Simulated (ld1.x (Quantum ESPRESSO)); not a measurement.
# A TM potential for gadolinium, from input to tests

Task: generate the file, and judge it by its errors in other configurations, its logarithmic derivatives, its ghosts and its cutoff.

Program: ld1.x (Quantum ESPRESSO) 7.5. Reference atom: PBE, scalar-relativistic, spherical and spin-unpolarised. All values are calculated.

### Step 1. Starting point

The settings as typed:

```
element                        : gadolinium (Gd, Z = 64)
type                           : norm-conserving Troullier–Martins (Kleinman–Bylander form)
frozen core                    : [Kr] 4d10
valence charge                 : 18
reference configuration        : 4f7 5s2 5p6 5d1 6s2 6p0
partial waves                  : 5p (bound): rc 1.55 bohr; 5d (bound): rc 3.15 bohr; 4f (bound): rc 0.85 bohr; 5s (bound): rc 1.45 bohr
occupied shells without a wave : 6s
local potential                : the s channel
core correction                : Bessel-smoothed model core inside 0.75 bohr
```

An earlier all-electron run gives the scale for the radii.

All-electron outer shells of the reference configuration (PBE, scalar-relativistic, ld1.x):

```
shell  level (eV)  outermost node (bohr)  outermost maximum (bohr)
   4p     -276.39                   0.29                      0.54
   4d     -147.72                   0.27                      0.56
   5s      -49.74                   0.65                      1.20
   5p      -27.26                   0.70                      1.35
   4f       -8.70                      –                      0.56
   6s       -4.13                   1.60                      3.37
   5d       -2.53                   0.79                      1.95
   6p       -1.33                   1.93                      4.55
```

### Step 2. Generation

Input file Gd.in:

```
 &input
   title='Gd', zed=64., rel=1, dft='PBE', iswitch=3,
   config='[Xe] 4f7 5d1 6s2 6p0',
   nld=4, rlderiv=3.40, eminld=-6.0, emaxld=5.0, deld=0.02
 /
 &inputp
   pseudotype=2, tm=.true., lloc=0,
   nlcc=.true., new_core_ps=.true., rcore=0.75,
   file_pseudopw='Gd.UPF', file_wfcaegen='ae.wfc', file_wfcncgen='nc.wfc', file_beta='beta', file_chi='chi'
 /
4
5P  2  1   6.00   0.00  1.55  1.55  0.0
5D  3  2   1.00   0.00  3.15  3.15  0.0
4F  4  3   7.00   0.00  0.85  0.85  0.0
5S  1  0   2.00   0.00  1.45  1.45  0.0
 &test
   configts(1)='4f7 5s2 5p6 5d1 6s2 6p0'
 /
```

The run is started by

```sh
$ ld1.x < Gd.in > Gd.out
```

Output in Gd.out (without the banner and most projector matrices):

```text
     Program LD1 v.7.5
     --------------------------- All-electron run ----------------------------

     Gd
     scalar relativistic calculation

     atomic number is 64.00
     dft =PBE   lsd =0 sic =0 latt =0  beta=0.20 tr2=1.0E-14
     Exchange-correlation= PBE
                           (   1   4   3   4   0   0   0)
     mesh =1263 r(mesh) = 101.10069 a.u. xmin = -7.00 dx = 0.01250
     1 Ry =  13.60569312 eV, c = 137.03599908

     n l     nl                  e(Ry)          e(Ha)          e(eV)
     1 0     1S 1( 2.00)     -3682.6465     -1841.3232    -50104.9578
     2 0     2S 1( 2.00)      -608.0523      -304.0261     -8272.9725
     2 1     2P 1( 6.00)      -541.0631      -270.5315     -7361.5380
     3 0     3S 1( 2.00)      -134.8010       -67.4005     -1834.0609
     3 1     3P 1( 6.00)      -114.0520       -57.0260     -1551.7563
     4 0     4S 1( 2.00)       -27.1531       -13.5766      -369.4372
     4 1     4P 1( 6.00)       -20.3145       -10.1572      -276.3922
     3 2     3D 1(10.00)       -86.6770       -43.3385     -1179.3013
     5 0     5S 1( 2.00)        -3.6558        -1.8279       -49.7402
     5 1     5P 1( 6.00)        -2.0039        -1.0019       -27.2641
     4 2     4D 1(10.00)       -10.8571        -5.4285      -147.7178
     4 3     4F 1( 7.00)        -0.6392        -0.3196        -8.6969
     5 2     5D 1( 1.00)        -0.1862        -0.0931        -2.5327
     6 0     6S 1( 2.00)        -0.3032        -0.1516        -4.1258
     6 1     6P 1( 0.00)        -0.0980        -0.0490        -1.3329

     final scf error:  4.0E-15 reached in  34 iterations

     Etot =  -22542.247590 Ry,  -11271.123795 Ha, -306702.903008 eV

     Ekin =   24207.990307 Ry,   12103.995153 Ha,  329366.487239 eV
     Encl =  -54990.239645 Ry,  -27495.119823 Ha, -748180.325375 eV
     Eh   =    8737.032733 Ry,    4368.516366 Ha,  118873.386168 eV
     Exc  =    -497.030984 Ry,    -248.515492 Ha,   -6762.451039 eV

     normalization and overlap integrals

     s(1S/1S) =  1.000000  <r> =   0.0219  <r2> =    0.0007  r(max) =   0.0140
     s(2S/2S) =  1.000000  <r> =   0.0933  <r2> =    0.0103  r(max) =   0.0794
     s(2P/2P) =  1.000000  <r> =   0.0824  <r2> =    0.0083  r(max) =   0.0642
     s(3S/3S) =  1.000000  <r> =   0.2444  <r2> =    0.0682  r(max) =   0.2239
     s(3P/3P) =  1.000000  <r> =   0.2430  <r2> =    0.0684  r(max) =   0.2212
     s(4S/4S) =  1.000000  <r> =   0.5528  <r2> =    0.3448  r(max) =   0.5174
     s(4P/4P) =  1.000000  <r> =   0.5851  <r2> =    0.3893  r(max) =   0.5372
     s(3D/3D) =  1.000000  <r> =   0.2212  <r2> =    0.0575  r(max) =   0.1811
     s(5S/5S) =  1.000000  <r> =   1.3324  <r2> =    1.9970  r(max) =   1.1956
     s(5P/5P) =  1.000000  <r> =   1.5609  <r2> =    2.7695  r(max) =   1.3547
     s(4D/4D) =  1.000000  <r> =   0.6359  <r2> =    0.4690  r(max) =   0.5577
     s(4F/4F) =  1.000000  <r> =   0.8661  <r2> =    0.9898  r(max) =   0.5647
     s(5D/5D) =  1.000000  <r> =   2.8481  <r2> =   10.0759  r(max) =   1.9467
     s(6S/6S) =  1.000000  <r> =   3.9903  <r2> =   18.1072  r(max) =   3.3741
     s(6P/6P) =  1.000000  <r> =   5.6409  <r2> =   36.7719  r(max) =   4.5545

     ------------------------ End of All-electron run ------------------------

     --------------------- Generating NC pseudopotential ---------------------

      Generating local pot.: lloc=0, matching radius rcloc =   1.4500

      Computing core charge for nlcc:

       r > 0.75 : true rho core
      Core charge pseudized with two Bessel functions
      Integrated core pseudo-charge :  29.29

      Wfc   5P  rcut= 1.554  Using Troullier-Martins method

      Wfc   5D  rcut= 3.130  Using Troullier-Martins method

      Wfc   4F  rcut= 0.853  Using Troullier-Martins method

     ------------------- End of pseudopotential generation -------------------

     [... the all-electron block is printed once more ...]


     Computing logarithmic derivative in   3.39528
     Computing logarithmic derivative in   3.39528
     Computing the partial wave expansion
       no projector for channel:   0
     R is outside the sphere for l=    1 j= 0.00
     R is outside the sphere for l=    2 j= 0.00
     R is outside the sphere for l=    3 j= 0.00

     ---------------------- Testing the pseudopotential ----------------------

     Gd
     scalar relativistic calculation

     atomic number is 64.00   valence charge is 18.00
     dft =PBE   lsd =0 sic =0 latt =0  beta=0.20 tr2=1.0E-14
     mesh =1263 r(mesh) = 101.10069 xmin = -7.00 dx = 0.01250

     n l     nl             e AE (Ry)        e PS (Ry)    De AE-PS (Ry)
     4 3     4F   1( 7.00)       -0.63921       -0.63894       -0.00027
     1 0     5S   1( 2.00)       -3.65584       -3.65587        0.00003
     2 1     5P   1( 6.00)       -2.00387       -2.00389        0.00002
     3 2     5D   1( 1.00)       -0.18615       -0.18615        0.00000
     2 0     6S   1( 2.00)       -0.30324       -0.30759        0.00435
     3 1     6P   1( 0.00)       -0.09796       -0.09844        0.00047

     eps = 7.7E-15  iter = 15

     Etot =  -22542.247590 Ry,  -11271.123795 Ha, -306702.903008 eV
     Etotps =  -326.110880 Ry,    -163.055440 Ha,   -4436.964557 eV

     Ekin =     272.310293 Ry,     136.155146 Ha,    3704.970274 eV
     Encl =    -410.668645 Ry,    -205.334322 Ha,   -5587.431556 eV
     Ehrt =     200.892504 Ry,     100.446252 Ha,    2733.281763 eV
     Ecxc =    -140.724386 Ry,     -70.362193 Ha,   -1914.652814 eV
     (Ecc =    -104.508728 Ry,     -52.254364 Ha,   -1421.913684 eV)
     Epseu=    -247.920646 Ry,    -123.960323 Ha,   -3373.132223 eV

     ---------------------- End of pseudopotential test ----------------------
```

It took 4.8 s on 1 thread, shared host. This counts the later configuration tests of the new file too.

All-electron and pseudo partial waves u(r) = r·R(r), from the program's wave files:

```csv
r (bohr),4f AE,4f PS
0.158,0.2388,0.0847
0.315,0.7718,0.6613
0.473,1.0498,1.1217
0.630,1.0729,1.0974
0.788,0.9777,0.9778
0.945,0.8491,0.8491
1.102,0.7220,0.7220
1.260,0.6074,0.6074
1.418,0.5086,0.5086
1.575,0.4256,0.4256
1.732,0.3561,0.3561
1.890,0.2979,0.2979
2.047,0.2499,0.2499
2.205,0.2099,0.2099
2.362,0.1770,0.1770
2.520,0.1496,0.1496
2.678,0.1268,0.1268
2.835,0.1078,0.1078
2.992,0.0920,0.0920
3.150,0.0787,0.0787
3.308,0.0675,0.0675
3.465,0.0580,0.0580
3.622,0.0500,0.0500
3.780,0.0431,0.0431
3.938,0.0372,0.0372
4.095,0.0322,0.0322
```

(Part 1 of 2 ends here.)
